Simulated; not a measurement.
# NbCd: a trial structure relaxed

Where does NbCd go from the start given, CoSn type (P6/mmm, No. 191)?

Program: an electronic-structure code. Level of theory: DFT PBE, scalar-relativistic, plane waves, PAW. These are calculated values, not measurements.

**1. Starting point**

Symmetry: P6/mmm, No. 191, hexagonal system. Conventional cell: a = 5.460 Å, b = 5.460 Å, c = 4.405 Å, α = 90.00°, β = 90.00°, γ = 120.00°. Around Nb (site symmetry mmm) lie 6 Cd at 2.71 to 2.73 Å and 4 Nb at 2.73 Å. Around Cd (site symmetry 6/mmm) lie 6 Nb at 2.73 Å. Around Cd (site symmetry -6m2) lie 6 Nb at 2.71 Å.

Coordinates:

```cif
data_structure
_symmetry_space_group_name_H-M 'P 1'
_symmetry_Int_Tables_number 1
_cell_length_a 5.4599
_cell_length_b 5.4599
_cell_length_c 4.4051
_cell_angle_alpha 90.000
_cell_angle_beta 90.000
_cell_angle_gamma 120.000
_cell_volume 113.72
loop_
_atom_site_label
_atom_site_type_symbol
_atom_site_fract_x
_atom_site_fract_y
_atom_site_fract_z
_atom_site_occupancy
Nb1 Nb 0.50000 0.00000 0.00000 1
Nb2 Nb 0.50000 0.50000 0.00000 1
Nb3 Nb 0.00000 0.50000 0.00000 1
Cd1 Cd 0.00000 0.00000 0.00000 1
Cd2 Cd 0.33333 0.66667 0.50000 1
Cd3 Cd 0.66667 0.33333 0.50000 1
```

**2. Quick check of gap, pressure and forces**

input.yaml reads:

```yaml
crystal:
  lattice:
    - [5.4598643165, 0.0, 0.0]
    - [-2.7299321582, 4.7283811993, 0.0]
    - [0.0, 0.0, 4.4051178008]
  atoms:
    - { symbol: Nb, position: [0.5, 0.0, 0.0] }
    - { symbol: Nb, position: [0.5, 0.5, 0.0] }
    - { symbol: Nb, position: [0.0, 0.5, 0.0] }
    - { symbol: Cd, position: [0.0, 0.0, 0.0] }
    - { symbol: Cd, position: [0.3333333333, 0.6666666667, 0.5] }
    - { symbol: Cd, position: [0.6666666667, 0.3333333333, 0.5] }
basis:
  ecutwfc: 420
kpoints:
  mp_grid: { grid: [6, 6, 4] }
hamiltonian:
  xc: pbe
scf:
  occupations: { method: gaussian, width: 0.1 }
  lower_state_search: "off"
output:
  forces: true
  stress: true
  eigenvalues: true
```

On the command line:

```console
$ dft run input.yaml --threads 1 --pin off --max-ram 2560MiB --backend cpu --events-out ev --progress --plain --runs-dir out
```

The log of the run, shortened:

```text
Warning: RAYON_NUM_THREADS=1 ignored (pool sized by the plan → 1); use --threads N
[...]
Pseudopotentials: kind: paw
Pseudopotential: Nb, paw, valence charge 13, recommended cutoff 420 eV (normal), Nb.paw
Pseudopotential: Cd, paw, valence charge 20, recommended cutoff 420 eV (normal), Cd.paw
Functional definition: PBE
[...]
Crystal: 6 atoms, lattice volume = 113.724 Å³
Basis set: ecut = 420 eV, 2241 PW (Γ), exchange–correlation on 80×80×60 points (8 copies of the dense FFT grid, shifted against one another)
Bands: 60, of which v1, the nominal top of the filled ones, is band 50 counted from 1 (49 counted from 0)
Symmetry: 24 space group operations
Space group: P6/mmm (ITA 191), of the structure as read, at distance tolerance 4.8e-5 Å
k-points: 21 of 144
[...]
SCF iter   1: F=—  HF=-38414.465812 eV  |F-HF|=—  |Δ(HF+E_count)|=         —  Δρ=8.82e-3  dr2=9.14e-2  ethr=1.77e-3  ⟨swp⟩=5.9  Hψ=4085  notcnv=0  defer=1
[...]
SCF iter   7: F=-38414.442075 eV  HF=-38414.442075 eV  |F-HF|=3.80e-8  |Δ(HF+E_count)|=   3.71e-8  Δρ=7.12e-6  dr2=5.39e-8  ethr=1.01e-10  ⟨swp⟩=9.2  Hψ=4777  notcnv=0
[...]
SCF converged after 7 iterations
Free energy (F): -38414.442075 eV
[...]
E sigma→0 (E₀):  -38414.430699 eV
Entropy (-TS):   -0.022752 eV (-3.792 meV/atom)
Fermi energy:    16.674503 eV
[...]
--- Forces (eV/Å), atoms counted from 1 ---
  atom   1  Nb    -0.00000000     0.00000000     0.00000000
  atom   2  Nb     0.00000000    -0.00000000     0.00000000
  atom   3  Nb     0.00000000     0.00000000    -0.00000000
  atom   4  Cd     0.00000000    -0.00000000    -0.00000000
  atom   5  Cd    -0.00000000     0.00000000     0.00000000
  atom   6  Cd     0.00000000    -0.00000000    -0.00000000
[...]
--- Stress (GPa, compression-positive) ---
       22.435214      -0.000000       0.000000
       -0.000000      22.435214       0.000000
        0.000000       0.000000      43.579890
  P = ⅓ Tr σ = 29.4834 GPa (294.834 kbar)
--- Band table (eV; the first three rows and the last of 21) ---
[...]
```

Wall time 8.2 s (1 thread of Arm Neoverse V1, shared host); peak memory 0.42 GiB.

Read-out: pressure 29.5 GPa, largest force 0.00 eV/Å, gap on this mesh none (metal). With stress or forces this large, a rough relaxation on a coarse mesh goes ahead of the careful one.

**3. Coarse relaxation**

Edit input.yaml of step 2 so:

```diff
@@ -25 +25,6 @@
   eigenvalues: true
+relax:
+  adjacent_minimum: "off"
+  f_tol: 0.04
+  max_steps: 70
+  cell: { stress_tol: 0.4 }
```

On the command line:

```console
$ dft run input.yaml --threads 1 --pin off --max-ram 2560MiB --backend cpu --events-out ev --progress --plain --runs-dir out
```

The log of the run:

```text
Warning: RAYON_NUM_THREADS=1 ignored (pool sized by the plan → 1); use --threads N
Engine: dft, aarch64-unknown-linux-gnu
Pseudopotentials: kind: paw
Pseudopotential: Nb, paw, valence charge 13, recommended cutoff 420 eV (normal), Nb.paw
Pseudopotential: Cd, paw, valence charge 20, recommended cutoff 420 eV (normal), Cd.paw
Functional definition: PBE
  parameter kappa = 0.804
  parameter beta = 0.06672455060314922
  exchange = pbe_x(kappa = kappa, mu = beta*pi^2/3)
  correlation = pbe_c(beta = beta)
Crystal: 6 atoms, lattice volume = 113.724 Å³
Basis set: ecut = 420 eV, 2241 PW (Γ), exchange–correlation on 80×80×60 points (8 copies of the dense FFT grid, shifted against one another)
Bands: 60, of which v1, the nominal top of the filled ones, is band 50 counted from 1 (49 counted from 0)
Symmetry: 24 space group operations
Space group: P6/mmm (ITA 191), of the structure as read, at distance tolerance 4.8e-5 Å
k-points: 21 of 144
Non-local potential: Nb, projectors of the file, l = 0: 3, l = 1: 2, l = 2: 2, l = 3: 1
Non-local potential: Cd, projectors of the file, l = 0: 3, l = 1: 2, l = 2: 2, l = 3: 1
PAW form: soft (Blöchl's): semilocal exchange-correlation on the pseudo side does not see the compensation charge
PAW one-centre angular grid: Nb, 590 points (default); XC on 64 Gauss nodes
PAW one-centre angular grid: Cd, 590 points (default); XC on 64 Gauss nodes
Initial density: superposition of atomic densities (neutral atoms: chi_scale 0, normalization atom), corrected by the library's trained network
Initial wavefunctions: pseudopotential atomic-orbital guess
Functional: x = pbe(κ = 0.804, μ = 0.2195149727645171), c = pbe(β = 0.06672455060314922)
SCF iter   1: F=—  HF=-38414.465812 eV  |F-HF|=—  |Δ(HF+E_count)|=         —  Δρ=8.82e-3  dr2=9.14e-2  ethr=1.77e-3  ⟨swp⟩=5.9  Hψ=4085  notcnv=0  defer=1
preconditioner: auto → LDOS  [metal: Δε(μ)=0.079 eV  Ē_g=8.837 eV  σ=0.100 eV  W_gap=0.40  n_scr=32 (ndim 8)  ℏωp=24.9 eV  f_vac=0.039  D(μ)=4.95/eV (n_scr^D=44)  β→1.0]
SCF iter   2: F=—  HF=-38414.447136 eV  |F-HF|=—  |Δ(HF+E_count)|=   1.87e-2  Δρ=4.31e-3  dr2=1.84e-2  ethr=9.23e-5  ⟨swp⟩=2.0  Hψ=2360  notcnv=0  defer=54
SCF iter   3: F=—  HF=-38414.442269 eV  |F-HF|=—  |Δ(HF+E_count)|=   4.87e-3  Δρ=1.09e-3  dr2=1.14e-3  ethr=1.86e-5  ⟨swp⟩=2.0  Hψ=1991  notcnv=0  defer=54
SCF iter   4: F=—  HF=-38414.442112 eV  |F-HF|=—  |Δ(HF+E_count)|=   1.57e-4  Δρ=4.91e-4  dr2=2.34e-4  ethr=1.15e-6  ⟨swp⟩=2.0  Hψ=2197  notcnv=0  defer=54
SCF iter   5: F=—  HF=-38414.442069 eV  |F-HF|=—  |Δ(HF+E_count)|=   4.34e-5  Δρ=9.04e-5  dr2=8.22e-6  ethr=2.36e-7  ⟨swp⟩=2.0  Hψ=2146  notcnv=0  defer=54
SCF iter   6: F=—  HF=-38414.442075 eV  |F-HF|=—  |Δ(HF+E_count)|=   5.89e-6  Δρ=2.17e-5  dr2=4.54e-7  ethr=8.30e-9  ⟨swp⟩=2.0  Hψ=1704  notcnv=0  defer=49
SCF iter   7: F=-38414.442075 eV  HF=-38414.442075 eV  |F-HF|=3.79e-8  |Δ(HF+E_count)|=   3.72e-8  Δρ=7.12e-6  dr2=5.39e-8  ethr=1.01e-10  ⟨swp⟩=9.2  Hψ=4785  notcnv=0
SCF 1 converged in 7 iterations: F = -38414.442075 eV  dr2 = 5.39e-8
relax step   1: F+E_penalty+E_count = -38414.44207497 eV  Δ(F+E_penalty+E_count) = +0.000e0 eV  max|allowed force component| = 9.155e-18 eV/Å  Δτ_max = 0.0000 Å  P = +29.483 GPa  Ω = 113.724 Å³  (7 SCF iters, dr2 threshold 1.00e-7 eV, accepted)
Crystal: 6 atoms, lattice volume = 125.179 Å³
Basis set: ecut = 420 eV, 2427 PW (Γ), exchange–correlation on 80×80×60 points (8 copies of the dense FFT grid, shifted against one another)
Initial density: handed on by an earlier stage of this run
Initial wavefunctions: those handed on with the density
iter 1 solved again at ethr=2.95e-4 eV; its pass at ethr=3.10e-3 eV (dr2=2.92e-1 eV) is discarded
SCF iter   1: F=—  HF=-38416.195490 eV  |F-HF|=—  |Δ(HF+E_count)|=         —  Δρ=1.01e-2  dr2=2.94e-1  ethr=2.95e-4  ⟨swp⟩=1.0  Hψ=5207  notcnv=0
preconditioner: auto → LDOS  [metal: Δε(μ)=0.054 eV  Ē_g=8.563 eV  σ=0.100 eV  W_gap=0.29  n_scr=32 (ndim 8)  ℏωp=23.7 eV  f_vac=0.056  D(μ)=4.10/eV (n_scr^D=26)  β→1.0]
SCF iter   2: F=—  HF=-38416.147968 eV  |F-HF|=—  |Δ(HF+E_count)|=   4.75e-2  Δρ=9.03e-3  dr2=8.42e-2  ethr=2.95e-4  ⟨swp⟩=2.0  Hψ=2018  notcnv=0
SCF iter   3: F=—  HF=-38416.126230 eV  |F-HF|=—  |Δ(HF+E_count)|=   2.17e-2  Δρ=2.76e-3  dr2=7.46e-3  ethr=8.51e-5  ⟨swp⟩=2.0  Hψ=2566  notcnv=0  defer=28
SCF iter   4: F=—  HF=-38416.123855 eV  |F-HF|=—  |Δ(HF+E_count)|=   2.37e-3  Δρ=3.57e-4  dr2=2.19e-4  ethr=7.54e-6  ⟨swp⟩=2.0  Hψ=1912  notcnv=0  defer=28
SCF iter   5: F=—  HF=-38416.123995 eV  |F-HF|=—  |Δ(HF+E_count)|=   1.40e-4  Δρ=1.02e-4  dr2=8.20e-6  ethr=2.21e-7  ⟨swp⟩=2.0  Hψ=1740  notcnv=0  defer=28
SCF iter   6: F=—  HF=-38416.123998 eV  |F-HF|=—  |Δ(HF+E_count)|=   3.18e-6  Δρ=4.31e-5  dr2=1.59e-6  ethr=6.06e-10  ⟨swp⟩=9.3  Hψ=5667  notcnv=0
SCF iter   7: F=-38416.123998 eV  HF=-38416.123998 eV  |F-HF|=1.61e-8  |Δ(HF+E_count)|=   2.83e-7  Δρ=6.39e-6  dr2=2.95e-8  ethr=6.06e-10  ⟨swp⟩=5.5  Hψ=4530  notcnv=0
SCF 2 converged in 7 iterations: F = -38416.123998 eV  dr2 = 2.95e-8
relax step   2: F+E_penalty+E_count = -38416.12399787 eV  Δ(F+E_penalty+E_count) = -1.682e0 eV  max|allowed force component| = 1.696e-17 eV/Å  Δτ_max = 0.0000 Å  P = +12.908 GPa  Ω = 125.179 Å³  energy of the carried Pulay correction = -3.753e-3 eV  (7 SCF iters, dr2 threshold 6.00e-7 eV, accepted)
Crystal: 6 atoms, lattice volume = 133.300 Å³
Basis set: ecut = 420 eV, 2621 PW (Γ), exchange–correlation on 80×80×60 points (8 copies of the dense FFT grid, shifted against one another)
iter 1 solved again at ethr=9.39e-5 eV; its pass at ethr=3.10e-3 eV (dr2=9.29e-2 eV) is discarded
SCF iter   1: F=—  HF=-38416.822123 eV  |F-HF|=—  |Δ(HF+E_count)|=         —  Δρ=6.13e-3  dr2=9.39e-2  ethr=9.39e-5  ⟨swp⟩=1.8  Hψ=5596  notcnv=0
preconditioner: auto → LDOS  [metal: Δε(μ)=0.057 eV  Ē_g=8.204 eV  σ=0.100 eV  W_gap=0.30  n_scr=46 (ndim 8)  ℏωp=23.0 eV  f_vac=0.062  D(μ)=3.18/eV (n_scr^D=20)  β→1.0]
SCF iter   2: F=—  HF=-38416.815905 eV  |F-HF|=—  |Δ(HF+E_count)|=   6.22e-3  Δρ=6.49e-3  dr2=5.54e-2  ethr=9.39e-5  ⟨swp⟩=2.0  Hψ=2424  notcnv=0
SCF iter   3: F=—  HF=-38416.800575 eV  |F-HF|=—  |Δ(HF+E_count)|=   1.53e-2  Δρ=1.11e-3  dr2=1.27e-3  ethr=5.60e-5  ⟨swp⟩=2.0  Hψ=2319  notcnv=0  defer=1
SCF iter   4: F=—  HF=-38416.800223 eV  |F-HF|=—  |Δ(HF+E_count)|=   3.53e-4  Δρ=1.80e-4  dr2=2.92e-5  ethr=1.28e-6  ⟨swp⟩=2.0  Hψ=2187  notcnv=0  defer=1
SCF iter   5: F=—  HF=-38416.800588 eV  |F-HF|=—  |Δ(HF+E_count)|=   3.65e-4  Δρ=4.79e-5  dr2=1.75e-6  ethr=2.95e-8  ⟨swp⟩=2.0  Hψ=1730  notcnv=0  defer=1
SCF iter   6: F=-38416.800590 eV  HF=-38416.800590 eV  |F-HF|=4.99e-8  |Δ(HF+E_count)|=   1.67e-6  Δρ=1.20e-5  dr2=1.66e-7  ethr=6.06e-10  ⟨swp⟩=7.7  Hψ=4837  notcnv=0
SCF 3 converged in 6 iterations: F = -38416.800590 eV  dr2 = 1.66e-7
relax step   3: F+E_penalty+E_count = -38416.80058954 eV  Δ(F+E_penalty+E_count) = -6.766e-1 eV  max|allowed force component| = 3.335e-17 eV/Å  Δτ_max = 0.0000 Å  P = +5.057 GPa  Ω = 133.300 Å³  energy of the carried Pulay correction = -6.229e-3 eV  (6 SCF iters, dr2 threshold 6.00e-7 eV, accepted)
[... 11 lines left out ...]
relax step   4: F+E_penalty+E_count = -38417.04128607 eV  Δ(F+E_penalty+E_count) = -2.407e-1 eV  max|allowed force component| = 3.624e-17 eV/Å  Δτ_max = 0.0000 Å  P = +1.217 GPa  Ω = 138.756 Å³  energy of the carried Pulay correction = -7.832e-3 eV  (6 SCF iters, dr2 threshold 6.00e-7 eV, accepted)
[... 10 lines left out ...]
relax step   5: F+E_penalty+E_count = -38417.05755450 eV  Δ(F+E_penalty+E_count) = -1.627e-2 eV  max|allowed force component| = 9.252e-18 eV/Å  Δτ_max = 0.0000 Å  P = -0.229 GPa  Ω = 141.088 Å³  energy of the carried Pulay correction = -8.496e-3 eV  (5 SCF iters, dr2 threshold 6.00e-7 eV, accepted)
[... 11 lines left out ...]
relax step   6: F+E_penalty+E_count = -38417.09432878 eV  Δ(F+E_penalty+E_count) = -3.677e-2 eV  max|allowed force component| = 1.850e-17 eV/Å  Δτ_max = 0.0000 Å  P = +0.258 GPa  Ω = 141.088 Å³  stress off target by 8.77e-1 GPa  SCF on the basis re-selected at this cell (its energy is not comparable with the rows above)  (6 SCF iters)
[... 10 lines left out ...]
relax step   7: F+E_penalty+E_count = -38417.09670481 eV  Δ(F+E_penalty+E_count) = -2.376e-3 eV  max|allowed force component| = 3.161e-17 eV/Å  Δτ_max = 0.0000 Å  P = +0.063 GPa  Ω = 141.572 Å³  energy of the carried Pulay correction = -1.262e-4 eV  (4 SCF iters, dr2 threshold 6.00e-7 eV, accepted)
iter 1 solved again at ethr=2.74e-8 eV; its pass at ethr=3.10e-3 eV (dr2=2.71e-5 eV) is discarded
SCF iter   1: F=—  HF=-38417.096838 eV  |F-HF|=—  |Δ(HF+E_count)|=         —  Δρ=2.46e-5  dr2=3.88e-7  ethr=2.74e-8  ⟨swp⟩=4.3  Hψ=8059  notcnv=0
preconditioner: auto → LDOS  [metal: Δε(μ)=0.098 eV  Ē_g=7.883 eV  σ=0.100 eV  W_gap=0.50  n_scr=40 (ndim 8)  ℏωp=22.3 eV  f_vac=0.069  D(μ)=3.85/eV (n_scr^D=20)  β→1.0]
SCF iter   2: F=—  HF=-38417.096850 eV  |F-HF|=—  |Δ(HF+E_count)|=   1.19e-5  Δρ=1.51e-5  dr2=2.40e-7  ethr=3.92e-10  ⟨swp⟩=2.0  Hψ=2281  notcnv=0
SCF iter   3: F=—  HF=-38417.096849 eV  |F-HF|=—  |Δ(HF+E_count)|=   9.33e-8  Δρ=5.06e-6  dr2=2.59e-8  ethr=2.42e-10  ⟨swp⟩=2.0  Hψ=2258  notcnv=0
SCF iter   4: F=-38417.096849 eV  HF=-38417.096849 eV  |F-HF|=5.09e-11  |Δ(HF+E_count)|=   1.27e-8  Δρ=1.04e-6  dr2=1.23e-9  ethr=3.88e-12  ⟨swp⟩=3.1  Hψ=4764  notcnv=0
SCF 8 converged in 4 iterations: F = -38417.096849 eV  dr2 = 1.23e-9
relax step   8: F+E_penalty+E_count = -38417.09684947 eV  Δ(F+E_penalty+E_count) = -1.447e-4 eV  max|allowed force component| = 1.214e-17 eV/Å  Δτ_max = 0.0000 Å  P = +0.062 GPa  Ω = 141.572 Å³  stress off target by 1.82e-1 GPa  SCF on the basis re-selected at this cell (its energy is not comparable with the rows above)  (4 SCF iters)
basis re-selected at this cell: Δ(F+E_penalty+E_count) = -1.447e-4 eV, ΔP = -0.000 GPa vs the last step (what re-selecting the basis moved, of the pressure what is left beyond the Pulay correction that the steps carried, after the strain that the cell walked since its last selection, with what the two solves' SCF thresholds leave and, on support functions, any second-order correction that the steps lacked; it is no measure of the basis error at this ecutwfc). This SCF's stress stands 1.82e-1 GPa from its target on what of the cell is left free (relax.cell.stress_tol is 4.00e-1 GPa) and its largest allowed force component is 1.21e-17 eV/Å (relax.f_tol is 4.00e-2 eV/Å): within both
SCF converged after 4 iterations
Free energy (F): -38417.096849 eV
Harris-Foulkes:  -38417.096849 eV  (|F-HF|=5.09e-11)
Internal energy: -38417.077584 eV  (E = F + TS)
E sigma→0 (E₀):  -38417.087216 eV
Entropy (-TS):   -0.019266 eV (-3.211 meV/atom)
Fermi energy:    12.603156 eV
--- Per-component energies (eV) ---
  E_band       = -1677.681618
  E_kinetic    = 2694.786361
  E_local      = -13113.040039  (includes V_loc(G=0)·N_el)
  E_nonlocal   = 456.483360
  E_hartree    = 5759.655485
  E_xc         = -1055.832492
  E_vxc        = -1302.501136  (∫ρ·V_xc dr)
  E_paw        = -21463.592731  (= ΣΔE_a)
  E_vpaw       = -1932.721791  (= ΣTr[D̂ρ^β])
  E_aug_tail   = 0.000062  (compensation charges beyond the density's cutoff)
  E_ewald      = -11695.537588
  E_smearing   = -0.019266  (= −TS)
  E_closure    = -0.000000  (closes the sum)
  Σ components = -38417.096849   (vs F -38417.096849, Δ=0.00e0)
--- Forces (eV/Å), atoms counted from 1 ---
  atom   1  Nb     0.00000000     0.00000000     0.00000000
  atom   2  Nb    -0.00000000     0.00000000     0.00000000
  atom   3  Nb    -0.00000000    -0.00000000     0.00000000
  atom   4  Cd     0.00000000     0.00000000     0.00000000
  atom   5  Cd     0.00000000    -0.00000000    -0.00000000
  atom   6  Cd     0.00000000     0.00000000     0.00000000
  max |Σ_I F_I| component: 4.63e-18 eV/Å
--- Stress (GPa, compression-positive) ---
        0.002338       0.000000      -0.000000
        0.000000       0.002338       0.000000
       -0.000000       0.000000       0.181991
  P = ⅓ Tr σ = 0.0622 GPa (0.622 kbar)
--- Band table (eV; the first three rows and the last of 21) ---
  k-point 0: bands = ["-89.7689", "-89.6701", "-89.6693", "-50.8550", "-50.8550", "-50.7281", "-50.7216", "-50.7216", "-50.7137", "-50.7137", "-50.6952", "-50.6939", "-42.1463", "-41.9554", "-41.9554", "-18.9083", "-18.4590", "-18.4590", "-18.2862", "-18.0990", "-18.0990", "-17.7659", "-17.5250", "-17.5250", "3.8982", "3.8982", "4.1372", "4.2277", "4.2826", "4.2826", "4.3497", "4.3497", "4.3790", "4.3790", "4.5446", "4.5696", "4.5696", "4.5704", "4.5704", "6.1011", "8.5079", "9.7008", "9.9107", "10.8706", "10.8706", "12.3268", "12.3268", "12.3868", "12.3868", "12.4970", "12.5721", "13.8758", "13.8758", "15.2241", "15.5351", "15.5351", "15.8079", "15.8079", "17.3679", "18.0525"]
  k-point 1: bands = ["-89.7689", "-89.6701", "-89.6693", "-50.8550", "-50.8550", "-50.7281", "-50.7216", "-50.7216", "-50.7137", "-50.7137", "-50.6953", "-50.6939", "-42.1461", "-41.9555", "-41.9555", "-18.9073", "-18.4591", "-18.4591", "-18.2886", "-18.0987", "-18.0987", "-17.7659", "-17.5251", "-17.5251", "3.8878", "3.8878", "4.1688", "4.2624", "4.2911", "4.2911", "4.3022", "4.3022", "4.3978", "4.3978", "4.4519", "4.5414", "4.5414", "4.6083", "4.6083", "6.4911", "8.4364", "9.2861", "9.7736", "10.9720", "10.9720", "11.8398", "12.0940", "12.0940", "12.8091", "12.8091", "13.4366", "14.2582", "14.2582", "15.2005", "15.5283", "15.5283", "15.7490", "15.7490", "16.4809", "16.7236"]
  k-point 2: bands = ["-89.7689", "-89.6701", "-89.6693", "-50.8550", "-50.8550", "-50.7281", "-50.7215", "-50.7215", "-50.7138", "-50.7138", "-50.6953", "-50.6939", "-42.1460", "-41.9555", "-41.9555", "-18.9063", "-18.4592", "-18.4592", "-18.2910", "-18.0985", "-18.0985", "-17.7659", "-17.5252", "-17.5252", "3.8754", "3.8754", "4.1834", "4.2712", "4.2712", "4.2950", "4.2950", "4.3114", "4.3629", "4.4036", "4.4036", "4.5466", "4.5466", "4.6180", "4.6180", "7.3337", "7.8726", "8.8248", "9.6773", "11.0410", "11.0410", "11.4644", "11.8713", "11.8713", "14.3322", "14.3322", "14.3407", "14.3407", "14.5854", "14.5854", "14.6977", "15.1772", "15.5940", "15.5940", "15.6913", "15.6913"]
  k-point 20: bands = ["-89.7689", "-89.6697", "-89.6697", "-50.8551", "-50.8551", "-50.7281", "-50.7221", "-50.7176", "-50.7176", "-50.7132", "-50.6946", "-50.6946", "-42.0512", "-42.0512", "-41.9556", "-18.4022", "-18.4022", "-18.3176", "-18.1958", "-18.1958", "-18.0989", "-17.9599", "-17.9599", "-17.6941", "4.1001", "4.1001", "4.1945", "4.2030", "4.2864", "4.2864", "4.3804", "4.3804", "4.3869", "4.3870", "4.3870", "4.5593", "4.5593", "4.5753", "4.8142", "9.0212", "9.0212", "9.2681", "10.2453", "10.2453", "10.4471", "11.3607", "11.3607", "11.5866", "12.5313", "12.5313", "12.5709", "12.5709", "14.2252", "14.5800", "14.5800", "14.6764", "14.6764", "14.6800", "14.8165", "16.2552"]
--- Relaxed structure (6 steps of the walk, 6 accepted, 2 SCFs on fresh bases) ---
  F+E_penalty+E_count = -38417.09684947 eV   max|allowed force component| = 1.214e-17 eV/Å   (the final SCF, on the basis selected at the relaxed cell)
  cell:  # Å, volume = 141.5724 Å³
    - [5.620032492740849, -2.97144611982611e-11, 2.3150858816975953e-33]
    - [-2.8100162463446914, 4.867090908822417, -9.069275426514298e-34]
    - [1.8678533818211494e-33, -1.1674083636382184e-34, 5.175715791527314]
  atoms:
    - { symbol: Nb, position: [0.49999999999999994, -4.0389678347315804e-28, -1.6207245326918765e-34] }
    - { symbol: Nb, position: [0.5, 0.49999999999999994, -5.391029618753802e-35] }
    - { symbol: Nb, position: [2.7755575615628914e-17, 0.5, 1.0070466098812536e-34] }
    - { symbol: Cd, position: [-4.3964089789101243e-35, 3.6205577684362627e-35, 1.1584736297955626e-34] }
    - { symbol: Cd, position: [0.33333333333333337, 0.6666666666666667, 0.4999999999999999] }
    - { symbol: Cd, position: [0.6666666666666667, 0.3333333333333333, 0.4999999999999999] }
```

Run time: 84 s. Hardware: 1 thread of Arm Neoverse V1, shared host; peak memory 0.46 GiB.

Step by step:

| step | energy from step 1 (eV/cell) | largest force component (eV/Å) | pressure (GPa) | volume (Å³) |
| --- | --- | --- | --- | --- |
| 1 | 0.0000 | 0.0000 | 29.48 | 113.72 |
| 2 | -1.6819 | 0.0000 | 12.91 | 125.18 |
| 3 | -2.3585 | 0.0000 | 5.06 | 133.30 |
| 4 | -2.5992 | 0.0000 | 1.22 | 138.76 |
| 5 | -2.6155 | 0.0000 | -0.23 | 141.09 |
| 6 | -2.6523 | 0.0000 | 0.26 | 141.09 |
| 7 | -2.6546 | 0.0000 | 0.06 | 141.57 |
| 8 | -2.6548 | 0.0000 | 0.06 | 141.57 |

Step 1 is the start. Steps 6, 8 each repeat the geometry before them on a plane-wave basis chosen anew, so the energy can jump there without any move.

|  | before | after | change |
| --- | --- | --- | --- |
| a (Å) | 5.460 | 5.620 | +2.9 % |
| b (Å) | 5.460 | 5.620 | +2.9 % |
| c (Å) | 4.405 | 5.176 | +17.5 % |
| volume (Å³/atom) | 18.95 | 23.60 | +24.5 % |
| shortest distance (Å) | 2.708 | 2.810 | +3.8 % |
| space group (0.01 Å) | P6/mmm | P6/mmm | same |

Forces and stress were held to the start's 24 operations: a distortion of lower symmetry was not tested.

[end of part 1 of 2]
